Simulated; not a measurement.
# Si4Hg: from a guess to a relaxed structure, part 2 of 3

The task: take a trial cell of Si4Hg to zero force and stress.

DFT PBE, scalar-relativistic, plane waves, PAW. Earlier steps stand in the parts before.

## Step 3: Coarse relaxation

Input file input.yaml:

```yaml
crystal:
  lattice:
    - [-2.76797663, 2.76797663, 2.76797663]
    - [2.76797663, -2.76797663, 2.76797663]
    - [2.76797663, 2.76797663, -2.76797663]
  atoms:
    - { symbol: Si, position: [0.5, 0.5, 0.5] }
    - { symbol: Si, position: [0.0, 0.0, 0.5] }
    - { symbol: Si, position: [0.0, 0.5, 0.0] }
    - { symbol: Si, position: [0.5, 0.0, 0.0] }
    - { symbol: Hg, position: [0.0, 0.0, 0.0] }
basis:
  ecutwfc: 420
kpoints:
  mp_grid: { grid: [4, 4, 4] }
hamiltonian:
  xc: pbe
scf:
  occupations: { method: gaussian, width: 0.1 }
  lower_state_search: "off"
output:
  forces: true
  stress: true
  eigenvalues: true
relax:
  adjacent_minimum: "off"
  f_tol: 0.04
  max_steps: 70
  cell: { stress_tol: 0.4 }
```

Launch:

```sh
dft run input.yaml --threads 1 --pin off --max-ram 2048MiB --backend cpu --events-out ev --progress --plain --runs-dir out
```

The log of the run:

```text
Warning: RAYON_NUM_THREADS=1 ignored (pool sized by the plan → 1); use --threads N
Engine: dft, aarch64-unknown-linux-gnu
Pseudopotentials: kind: paw
Pseudopotential: Si, paw, valence charge 4, recommended cutoff 420 eV (normal), Si.paw
Pseudopotential: Hg, paw, valence charge 20, recommended cutoff 420 eV (normal), Hg.paw
Functional definition: PBE
  parameter kappa = 0.804
  parameter beta = 0.06672455060314922
  exchange = pbe_x(kappa = kappa, mu = beta*pi^2/3)
  correlation = pbe_c(beta = beta)
Crystal: 5 atoms, lattice volume = 84.830 Å³
Basis set: ecut = 420 eV, 1601 PW (Γ), exchange–correlation on 72×72×72 points (8 copies of the dense FFT grid, shifted against one another)
Bands: 23, of which v1, the nominal top of the filled ones, is band 18 counted from 1 (17 counted from 0)
Symmetry: 48 space group operations
Space group: Im-3m (ITA 229), of the structure as read, at distance tolerance 4.4e-5 Å
k-points: 8 of 64
Non-local potential: Si, projectors of the file, l = 0: 2, l = 1: 2, l = 2: 2
Non-local potential: Hg, projectors of the file, l = 0: 3, l = 1: 2, l = 2: 2, l = 3: 1
PAW form: soft (Blöchl's): semilocal exchange-correlation on the pseudo side does not see the compensation charge
PAW one-centre angular grid: Si, 110 points (default); XC on 64 Gauss nodes
PAW one-centre angular grid: Hg, 590 points (default); XC on 64 Gauss nodes
Initial density: superposition of atomic densities (neutral atoms: chi_scale 0, normalization atom), corrected by the library's trained network
Initial wavefunctions: pseudopotential atomic-orbital guess
Functional: x = pbe(κ = 0.804, μ = 0.2195149727645171), c = pbe(β = 0.06672455060314922)
SCF iter   1: F=—  HF=-16349.448234 eV  |F-HF|=—  |Δ(HF+E_count)|=         —  Δρ=4.20e-3  dr2=2.62e-2  ethr=1.77e-3  ⟨swp⟩=6.4  Hψ=928  notcnv=0
preconditioner: auto → Resta (q_TF=auto, 2.365 Å⁻¹)  ε∞=6.0  [insulator: Δε(μ)=0.131 eV  Ē_g=9.501 eV  σ=0.100 eV  W_gap=0.54  n_scr=18 (ndim 8)  ℏωp=21.3 eV  f_vac=0.000  D(μ)=1.56/eV (n_scr^D=12)  ε∞_Penn≈6.0]
SCF iter   2: F=—  HF=-16349.443800 eV  |F-HF|=—  |Δ(HF+E_count)|=   4.43e-3  Δρ=2.30e-3  dr2=7.25e-3  ethr=7.29e-5  ⟨swp⟩=1.5  Hψ=254  notcnv=0
SCF iter   3: F=—  HF=-16349.442303 eV  |F-HF|=—  |Δ(HF+E_count)|=   1.50e-3  Δρ=4.87e-4  dr2=3.24e-4  ethr=2.01e-5  ⟨swp⟩=2.0  Hψ=250  notcnv=0
SCF iter   4: F=—  HF=-16349.442290 eV  |F-HF|=—  |Δ(HF+E_count)|=   1.35e-5  Δρ=1.42e-4  dr2=1.76e-5  ethr=9.01e-7  ⟨swp⟩=2.0  Hψ=264  notcnv=0
SCF iter   5: F=—  HF=-16349.442300 eV  |F-HF|=—  |Δ(HF+E_count)|=   1.07e-5  Δρ=3.08e-5  dr2=7.40e-7  ethr=4.88e-8  ⟨swp⟩=2.0  Hψ=285  notcnv=0
SCF iter   6: F=-16349.442301 eV  HF=-16349.442301 eV  |F-HF|=1.26e-8  |Δ(HF+E_count)|=   1.52e-7  Δρ=8.39e-6  dr2=4.21e-8  ethr=2.78e-10  ⟨swp⟩=11.8  Hψ=978  notcnv=0
SCF 1 converged in 6 iterations: F = -16349.442301 eV  dr2 = 4.21e-8
relax step   1: F+E_penalty+E_count = -16349.44230054 eV  Δ(F+E_penalty+E_count) = +0.000e0 eV  max|allowed force component| = 2.866e-30 eV/Å  Δτ_max = 0.0000 Å  P = +27.979 GPa  Ω = 84.830 Å³  (6 SCF iters, dr2 threshold 1.00e-7 eV, accepted)
Crystal: 5 atoms, lattice volume = 97.851 Å³
Basis set: ecut = 420 eV, 1961 PW (Γ), exchange–correlation on 72×72×72 points (8 copies of the dense FFT grid, shifted against one another)
Initial density: handed on by an earlier stage of this run
Initial wavefunctions: those handed on with the density
iter 1 solved again at ethr=9.35e-4 eV; its pass at ethr=3.10e-3 eV (dr2=3.37e-1 eV) is discarded
SCF iter   1: F=—  HF=-16350.983295 eV  |F-HF|=—  |Δ(HF+E_count)|=         —  Δρ=1.27e-2  dr2=3.40e-1  ethr=9.35e-4  ⟨swp⟩=1.0  Hψ=1263  notcnv=0
preconditioner: auto → Resta (q_TF=auto, 2.309 Å⁻¹)  ε∞=6.0  [insulator: Δε(μ)=0.241 eV  Ē_g=8.918 eV  σ=0.100 eV  W_gap=0.56  n_scr=18 (ndim 8)  ℏωp=19.9 eV  f_vac=0.000  D(μ)=1.85/eV (n_scr^D=12)  ε∞_Penn≈6.0]
SCF iter   2: F=—  HF=-16350.891270 eV  |F-HF|=—  |Δ(HF+E_count)|=   9.20e-2  Δρ=5.00e-3  dr2=3.81e-2  ethr=9.35e-4  ⟨swp⟩=2.5  Hψ=319  notcnv=0
SCF iter   3: F=—  HF=-16350.881665 eV  |F-HF|=—  |Δ(HF+E_count)|=   9.60e-3  Δρ=2.04e-3  dr2=4.19e-3  ethr=1.06e-4  ⟨swp⟩=2.2  Hψ=296  notcnv=0
SCF iter   4: F=—  HF=-16350.881556 eV  |F-HF|=—  |Δ(HF+E_count)|=   1.09e-4  Δρ=3.64e-4  dr2=1.35e-4  ethr=1.17e-5  ⟨swp⟩=2.2  Hψ=301  notcnv=0
SCF iter   5: F=—  HF=-16350.881620 eV  |F-HF|=—  |Δ(HF+E_count)|=   6.42e-5  Δρ=1.09e-4  dr2=1.07e-5  ethr=3.76e-7  ⟨swp⟩=2.0  Hψ=289  notcnv=0
SCF iter   6: F=-16350.881623 eV  HF=-16350.881623 eV  |F-HF|=1.07e-7  |Δ(HF+E_count)|=   2.82e-6  Δρ=1.60e-5  dr2=3.99e-7  ethr=1.39e-9  ⟨swp⟩=6.5  Hψ=996  notcnv=0
SCF 2 converged in 6 iterations: F = -16350.881623 eV  dr2 = 3.99e-7
relax step   2: F+E_penalty+E_count = -16350.88162294 eV  Δ(F+E_penalty+E_count) = -1.439e0 eV  max|allowed force component| = 6.390e-30 eV/Å  Δτ_max = 0.0000 Å  P = +9.463 GPa  Ω = 97.851 Å³  energy of the carried Pulay correction = -3.327e-3 eV  (6 SCF iters, dr2 threshold 5.00e-7 eV, accepted)
Crystal: 5 atoms, lattice volume = 106.158 Å³
Basis set: ecut = 420 eV, 2093 PW (Γ), exchange–correlation on 72×72×72 points (8 copies of the dense FFT grid, shifted against one another)
iter 1 solved again at ethr=1.92e-4 eV; its pass at ethr=3.10e-3 eV (dr2=6.91e-2 eV) is discarded
SCF iter   1: F=—  HF=-16351.193766 eV  |F-HF|=—  |Δ(HF+E_count)|=         —  Δρ=5.65e-3  dr2=7.40e-2  ethr=1.92e-4  ⟨swp⟩=1.0  Hψ=1143  notcnv=0
preconditioner: auto → Resta (q_TF=auto, 2.278 Å⁻¹)  ε∞=6.2  [insulator: Δε(μ)=0.276 eV  Ē_g=8.337 eV  σ=0.100 eV  W_gap=0.61  n_scr=18 (ndim 8)  ℏωp=19.1 eV  f_vac=0.000  D(μ)=1.91/eV (n_scr^D=12)  ε∞_Penn≈6.2]
SCF iter   2: F=—  HF=-16351.173661 eV  |F-HF|=—  |Δ(HF+E_count)|=   2.01e-2  Δρ=2.19e-3  dr2=8.12e-3  ethr=1.92e-4  ⟨swp⟩=2.2  Hψ=286  notcnv=0
SCF iter   3: F=—  HF=-16351.171697 eV  |F-HF|=—  |Δ(HF+E_count)|=   1.96e-3  Δρ=9.12e-4  dr2=8.84e-4  ethr=2.25e-5  ⟨swp⟩=2.1  Hψ=291  notcnv=0
SCF iter   4: F=—  HF=-16351.171687 eV  |F-HF|=—  |Δ(HF+E_count)|=   1.05e-5  Δρ=1.58e-4  dr2=2.91e-5  ethr=2.46e-6  ⟨swp⟩=2.1  Hψ=279  notcnv=0
SCF iter   5: F=—  HF=-16351.171699 eV  |F-HF|=—  |Δ(HF+E_count)|=   1.24e-5  Δρ=4.59e-5  dr2=2.02e-6  ethr=8.07e-8  ⟨swp⟩=2.1  Hψ=303  notcnv=0
SCF iter   6: F=-16351.171700 eV  HF=-16351.171700 eV  |F-HF|=1.16e-8  |Δ(HF+E_count)|=   1.14e-6  Δρ=7.76e-6  dr2=8.67e-8  ethr=1.39e-9  ⟨swp⟩=7.1  Hψ=889  notcnv=0
SCF 3 converged in 6 iterations: F = -16351.171700 eV  dr2 = 8.67e-8
relax step   3: F+E_penalty+E_count = -16351.17170006 eV  Δ(F+E_penalty+E_count) = -2.901e-1 eV  max|allowed force component| = 3.430e-30 eV/Å  Δτ_max = 0.0000 Å  P = +2.293 GPa  Ω = 106.158 Å³  energy of the carried Pulay correction = -5.214e-3 eV  (6 SCF iters, dr2 threshold 5.00e-7 eV, accepted)
Crystal: 5 atoms, lattice volume = 109.119 Å³
Basis set: ecut = 420 eV, 2123 PW (Γ), exchange–correlation on 72×72×72 points (8 copies of the dense FFT grid, shifted against one another)
iter 1 solved again at ethr=1.88e-5 eV; its pass at ethr=3.10e-3 eV (dr2=6.76e-3 eV) is discarded
SCF iter   1: F=—  HF=-16351.197512 eV  |F-HF|=—  |Δ(HF+E_count)|=         —  Δρ=1.78e-3  dr2=7.60e-3  ethr=1.88e-5  ⟨swp⟩=2.0  Hψ=1080  notcnv=0
preconditioner: auto → Resta (q_TF=auto, 2.268 Å⁻¹)  ε∞=6.4  [insulator: Δε(μ)=0.289 eV  Ē_g=8.113 eV  σ=0.100 eV  W_gap=0.65  n_scr=18 (ndim 8)  ℏωp=18.8 eV  f_vac=0.000  D(μ)=1.93/eV (n_scr^D=12)  ε∞_Penn≈6.4]
SCF iter   2: F=—  HF=-16351.195477 eV  |F-HF|=—  |Δ(HF+E_count)|=   2.03e-3  Δρ=6.83e-4  dr2=8.10e-4  ethr=1.88e-5  ⟨swp⟩=2.2  Hψ=279  notcnv=0
SCF iter   3: F=—  HF=-16351.195279 eV  |F-HF|=—  |Δ(HF+E_count)|=   1.99e-4  Δρ=2.85e-4  dr2=9.23e-5  ethr=2.25e-6  ⟨swp⟩=2.5  Hψ=283  notcnv=0
SCF iter   4: F=—  HF=-16351.195256 eV  |F-HF|=—  |Δ(HF+E_count)|=   2.27e-5  Δρ=5.18e-5  dr2=3.21e-6  ethr=2.56e-7  ⟨swp⟩=2.1  Hψ=278  notcnv=0
SCF iter   5: F=-16351.195258 eV  HF=-16351.195258 eV  |F-HF|=3.96e-8  |Δ(HF+E_count)|=   1.91e-6  Δρ=1.53e-5  dr2=2.48e-7  ethr=1.39e-9  ⟨swp⟩=6.6  Hψ=874  notcnv=0
SCF 4 converged in 5 iterations: F = -16351.195258 eV  dr2 = 2.48e-7
relax step   4: F+E_penalty+E_count = -16351.19525781 eV  Δ(F+E_penalty+E_count) = -2.356e-2 eV  max|allowed force component| = 1.453e-30 eV/Å  Δτ_max = 0.0000 Å  P = +0.371 GPa  Ω = 109.119 Å³  energy of the carried Pulay correction = -5.849e-3 eV  (5 SCF iters, dr2 threshold 5.00e-7 eV, accepted)
Initial wavefunctions: pseudopotential atomic-orbital guess (no wavefunctions were taken with the density)
iter 1 solved again at ethr=3.52e-7 eV; its pass at ethr=3.10e-3 eV (dr2=1.27e-4 eV) is discarded
SCF iter   1: F=—  HF=-16351.206249 eV  |F-HF|=—  |Δ(HF+E_count)|=         —  Δρ=6.58e-4  dr2=1.98e-5  ethr=3.52e-7  ⟨swp⟩=3.0  Hψ=1388  notcnv=0
preconditioner: auto → Resta (q_TF=auto, 2.268 Å⁻¹)  ε∞=6.4  [insulator: Δε(μ)=0.288 eV  Ē_g=8.074 eV  σ=0.100 eV  W_gap=0.67  n_scr=18 (ndim 8)  ℏωp=18.8 eV  f_vac=0.000  D(μ)=1.93/eV (n_scr^D=12)  ε∞_Penn≈6.4]
SCF iter   2: F=—  HF=-16351.208762 eV  |F-HF|=—  |Δ(HF+E_count)|=   2.51e-3  Δρ=3.33e-4  dr2=4.54e-6  ethr=5.49e-8  ⟨swp⟩=2.0  Hψ=287  notcnv=0
SCF iter   3: F=—  HF=-16351.209626 eV  |F-HF|=—  |Δ(HF+E_count)|=   8.64e-4  Δρ=4.95e-5  dr2=1.80e-7  ethr=1.26e-8  ⟨swp⟩=2.0  Hψ=291  notcnv=0
SCF iter   4: F=—  HF=-16351.209629 eV  |F-HF|=—  |Δ(HF+E_count)|=   3.19e-6  Δρ=3.73e-6  dr2=9.32e-9  ethr=5.01e-10  ⟨swp⟩=2.0  Hψ=296  notcnv=0
SCF iter   5: F=-16351.209629 eV  HF=-16351.209629 eV  |F-HF|=1.07e-9  |Δ(HF+E_count)|=   4.15e-8  Δρ=7.50e-7  dr2=1.05e-9  ethr=8.89e-12  ⟨swp⟩=5.9  Hψ=797  notcnv=0
SCF 5 converged in 5 iterations: F = -16351.209629 eV  dr2 = 1.05e-9
relax step   5: F+E_penalty+E_count = -16351.20962921 eV  Δ(F+E_penalty+E_count) = -1.437e-2 eV  max|allowed force component| = 1.739e-30 eV/Å  Δτ_max = 0.0000 Å  P = +0.545 GPa  Ω = 109.119 Å³  stress off target by 5.45e-1 GPa  SCF on the basis re-selected at this cell (its energy is not comparable with the rows above)  (5 SCF iters)
basis re-selected at this cell: Δ(F+E_penalty+E_count) = -1.437e-2 eV, ΔP = +0.174 GPa vs the last step (what re-selecting the basis moved, of the pressure what is left beyond the Pulay correction that the steps carried, after the strain that the cell walked since its last selection, with what the two solves' SCF thresholds leave and, on support functions, any second-order correction that the steps lacked; it is no measure of the basis error at this ecutwfc). This SCF's stress stands 5.45e-1 GPa from its target on what of the cell is left free (relax.cell.stress_tol is 4.00e-1 GPa) and its largest allowed force component is 1.74e-30 eV/Å (relax.f_tol is 4.00e-2 eV/Å): not within both, so this SCF does not close the relaxation
Crystal: 5 atoms, lattice volume = 110.033 Å³
iter 1 solved again at ethr=9.52e-7 eV; its pass at ethr=3.10e-3 eV (dr2=3.43e-4 eV) is discarded
SCF iter   1: F=—  HF=-16351.211318 eV  |F-HF|=—  |Δ(HF+E_count)|=         —  Δρ=5.42e-4  dr2=6.99e-4  ethr=9.52e-7  ⟨swp⟩=2.2  Hψ=1058  notcnv=0
eigensolver tolerance schedule calibrated: the retry pair's looser diagonalisation under-reported the residual by θ = 0.51 (0.15/decade); ethr = c·dr2/N_el runs at the constant in force after the calibration composes with the one it found (an armed cap, an earlier calibration), c = 4.8e-2
preconditioner: auto → Resta (q_TF=auto, 2.265 Å⁻¹)  ε∞=6.4  [insulator: Δε(μ)=0.293 eV  Ē_g=8.041 eV  σ=0.100 eV  W_gap=0.67  n_scr=18 (ndim 8)  ℏωp=18.7 eV  f_vac=0.000  D(μ)=1.93/eV (n_scr^D=12)  ε∞_Penn≈6.4]
SCF iter   2: F=—  HF=-16351.211133 eV  |F-HF|=—  |Δ(HF+E_count)|=   1.84e-4  Δρ=1.97e-4  dr2=6.75e-5  ethr=9.22e-7  ⟨swp⟩=2.0  Hψ=288  notcnv=0
SCF iter   3: F=—  HF=-16351.211096 eV  |F-HF|=—  |Δ(HF+E_count)|=   3.73e-5  Δρ=8.63e-5  dr2=8.98e-6  ethr=8.91e-8  ⟨swp⟩=2.1  Hψ=292  notcnv=0
SCF iter   4: F=-16351.211096 eV  HF=-16351.211096 eV  |F-HF|=1.26e-7  |Δ(HF+E_count)|=   2.37e-7  Δρ=1.63e-5  dr2=3.14e-7  ethr=6.60e-10  ⟨swp⟩=4.8  Hψ=966  notcnv=0
SCF 6 converged in 4 iterations: F = -16351.211096 eV  dr2 = 3.14e-7
relax step   6: F+E_penalty+E_count = -16351.21109604 eV  Δ(F+E_penalty+E_count) = -1.467e-3 eV  max|allowed force component| = 1.258e-29 eV/Å  Δτ_max = 0.0000 Å  P = +0.022 GPa  Ω = 110.033 Å³  energy of the carried Pulay correction = -1.404e-4 eV  (4 SCF iters, dr2 threshold 5.00e-7 eV, accepted)
iter 1 solved again at ethr=2.87e-7 eV; its pass at ethr=3.10e-3 eV (dr2=1.03e-4 eV) is discarded
SCF iter   1: F=—  HF=-16351.211031 eV  |F-HF|=—  |Δ(HF+E_count)|=         —  Δρ=1.19e-4  dr2=6.58e-7  ethr=2.87e-7  ⟨swp⟩=3.0  Hψ=1389  notcnv=0
preconditioner: auto → Resta (q_TF=auto, 2.265 Å⁻¹)  ε∞=6.4  [insulator: Δε(μ)=0.291 eV  Ē_g=8.030 eV  σ=0.100 eV  W_gap=0.66  n_scr=18 (ndim 8)  ℏωp=18.7 eV  f_vac=0.000  D(μ)=1.93/eV (n_scr^D=12)  ε∞_Penn≈6.4]
SCF iter   2: F=—  HF=-16351.211169 eV  |F-HF|=—  |Δ(HF+E_count)|=   1.38e-4  Δρ=6.04e-5  dr2=2.03e-7  ethr=1.83e-9  ⟨swp⟩=2.0  Hψ=268  notcnv=0
SCF iter   3: F=—  HF=-16351.211218 eV  |F-HF|=—  |Δ(HF+E_count)|=   4.96e-5  Δρ=4.04e-6  dr2=1.84e-8  ethr=5.64e-10  ⟨swp⟩=2.0  Hψ=222  notcnv=0
SCF iter   4: F=-16351.211218 eV  HF=-16351.211218 eV  |F-HF|=7.84e-8  |Δ(HF+E_count)|=   1.62e-8  Δρ=2.62e-6  dr2=2.11e-9  ethr=8.89e-12  ⟨swp⟩=6.8  Hψ=841  notcnv=0
SCF 7 converged in 4 iterations: F = -16351.211218 eV  dr2 = 2.11e-9
relax step   7: F+E_penalty+E_count = -16351.21121846 eV  Δ(F+E_penalty+E_count) = -1.224e-4 eV  max|allowed force component| = 1.357e-29 eV/Å  Δτ_max = 0.0000 Å  P = +0.022 GPa  Ω = 110.033 Å³  stress off target by 2.19e-2 GPa  SCF on the basis re-selected at this cell (its energy is not comparable with the rows above)  (4 SCF iters)
basis re-selected at this cell: Δ(F+E_penalty+E_count) = -1.224e-4 eV, ΔP = -0.000 GPa vs the last step (what re-selecting the basis moved, of the pressure what is left beyond the Pulay correction that the steps carried, after the strain that the cell walked since its last selection, with what the two solves' SCF thresholds leave and, on support functions, any second-order correction that the steps lacked; it is no measure of the basis error at this ecutwfc). This SCF's stress stands 2.19e-2 GPa from its target on what of the cell is left free (relax.cell.stress_tol is 4.00e-1 GPa) and its largest allowed force component is 1.36e-29 eV/Å (relax.f_tol is 4.00e-2 eV/Å): within both
SCF converged after 4 iterations
Free energy (F): -16351.211218 eV
Harris-Foulkes:  -16351.211218 eV  (|F-HF|=7.84e-8)
Internal energy: -16351.201570 eV  (E = F + TS)
E sigma→0 (E₀):  -16351.206394 eV
Entropy (-TS):   -0.009649 eV (-1.930 meV/atom)
Fermi energy:    7.941539 eV
--- Per-component energies (eV) ---
  E_band       = -508.975603
  E_kinetic    = 753.016303
  E_local      = -4201.951560  (includes V_loc(G=0)·N_el)
  E_nonlocal   = 172.260411
  E_hartree    = 1828.864221
  E_xc         = -438.056154
  E_vxc        = -444.983546  (∫ρ·V_xc dr)
  E_paw        = -11990.245611  (= ΣΔE_a)
  E_vpaw       = -445.046036  (= ΣTr[D̂ρ^β])
  E_aug_tail   = 0.000993  (compensation charges beyond the density's cutoff)
  E_ewald      = -2475.090173
  E_smearing   = -0.009649  (= −TS)
  E_closure    = -0.000000  (closes the sum)
  Σ components = -16351.211218   (vs F -16351.211218, Δ=0.00e0)
--- Forces (eV/Å), atoms counted from 1 ---
  atom   1  Si     0.00000000     0.00000000     0.00000000
  atom   2  Si    -0.00000000     0.00000000    -0.00000000
  atom   3  Si    -0.00000000    -0.00000000     0.00000000
  atom   4  Si    -0.00000000    -0.00000000     0.00000000
  atom   5  Hg    -0.00000000     0.00000000     0.00000000
  max |Σ_I F_I| component: 1.76e-29 eV/Å
--- Stress (GPa, compression-positive) ---
        0.021930       0.000000       0.000000
       -0.000000       0.021930       0.000000
        0.000000      -0.000000       0.021930
  P = ⅓ Tr σ = 0.0219 GPa (0.219 kbar)
--- Band table (eV; the first three rows and the last of 8) ---
  k-point 0: bands = ["-108.5145", "-56.9602", "-56.9602", "-56.9602", "-3.7294", "-1.5501", "-1.5501", "-1.5501", "-0.5052", "-0.5052", "3.9246", "3.9246", "3.9246", "4.0231", "4.0231", "4.0231", "5.6767", "5.6767", "5.6767", "5.9121", "10.7908", "10.7908", "11.4367"]
  k-point 1: bands = ["-108.5145", "-56.9602", "-56.9602", "-56.9602", "-3.2828", "-1.6052", "-1.5264", "-1.3444", "-0.5383", "-0.5239", "1.1144", "2.0009", "3.4728", "4.0568", "4.4189", "5.9050", "6.3161", "6.5548", "7.0077", "8.4939", "9.5497", "9.8931", "11.7895"]
  k-point 2: bands = ["-108.5145", "-56.9603", "-56.9602", "-56.9602", "-2.5473", "-1.6591", "-1.1008", "-1.0555", "-0.9778", "-0.5669", "-0.5414", "1.1118", "3.2194", "4.0286", "4.2593", "6.6464", "7.4864", "7.9104", "7.9117", "9.0663", "9.1986", "10.1300", "10.4578"]
  k-point 7: bands = ["-108.5145", "-56.9603", "-56.9603", "-56.9603", "-1.0836", "-1.0836", "-1.0836", "-0.6961", "-0.6961", "-0.5232", "-0.4786", "-0.4786", "-0.4786", "4.2280", "4.2280", "5.2428", "8.2210", "8.2210", "8.2210", "11.4336", "11.4336", "11.4336", "13.6297"]
--- Relaxed structure (5 steps of the walk, 5 accepted, 2 SCFs on fresh bases) ---
  F+E_penalty+E_count = -16351.21121846 eV   max|allowed force component| = 1.357e-29 eV/Å   (the final SCF, on the basis selected at the relaxed cell)
  cell:  # Å, volume = 110.0329 Å³
    - [-3.0187058282200416, 3.0187058282200416, 3.0187058282200416]
    - [3.0187058282200416, -3.0187058282200416, 3.0187058282200416]
    - [3.0187058282200416, 3.0187058282200416, -3.0187058282200416]
  atoms:
    - { symbol: Si, position: [0.49999999999999994, 0.49999999999999994, 0.49999999999999994] }
    - { symbol: Si, position: [0.0, 0.0, 0.49999999999999994] }
    - { symbol: Si, position: [0.0, 0.49999999999999994, 0.0] }
    - { symbol: Si, position: [0.49999999999999994, 0.0, 0.0] }
    - { symbol: Hg, position: [-3.551427175337574e-36, 2.7976548768962615e-35, 2.1670953580098216e-35] }
```

Wall time 11 s (1 thread of Arm Neoverse V1, shared host); peak memory 0.34 GiB.

Relaxation path:

| step | energy from step 1 (eV/cell) | largest force component (eV/Å) | pressure (GPa) | volume (Å³) |
| --- | --- | --- | --- | --- |
| 1 | 0.0000 | 0.0000 | 27.98 | 84.83 |
| 2 | -1.4393 | 0.0000 | 9.46 | 97.85 |
| 3 | -1.7294 | 0.0000 | 2.29 | 106.16 |
| 4 | -1.7530 | 0.0000 | 0.37 | 109.12 |
| 5 | -1.7673 | 0.0000 | 0.54 | 109.12 |
| 6 | -1.7688 | 0.0000 | 0.02 | 110.03 |
| 7 | -1.7689 | 0.0000 | 0.02 | 110.03 |

Step 1 is the start. Steps 5, 7 each repeat the geometry before them on a plane-wave basis chosen anew, so the energy can jump there without any move.

Lengths and angles in the start's conventional setting:

|  | before | after | change |
| --- | --- | --- | --- |
| a (Å) | 5.536 | 6.037 | +9.1 % |
| b (Å) | 5.536 | 6.037 | +9.1 % |
| c (Å) | 5.536 | 6.037 | +9.1 % |
| volume (Å³/atom) | 16.97 | 22.01 | +29.7 % |
| shortest distance (Å) | 2.397 | 2.614 | +9.1 % |
| space group (0.01 Å) | Im-3m | Im-3m | same |

The run keeps the 48 symmetry operations of the start, so it could not have lowered the symmetry.

[end of part 2 of 3]
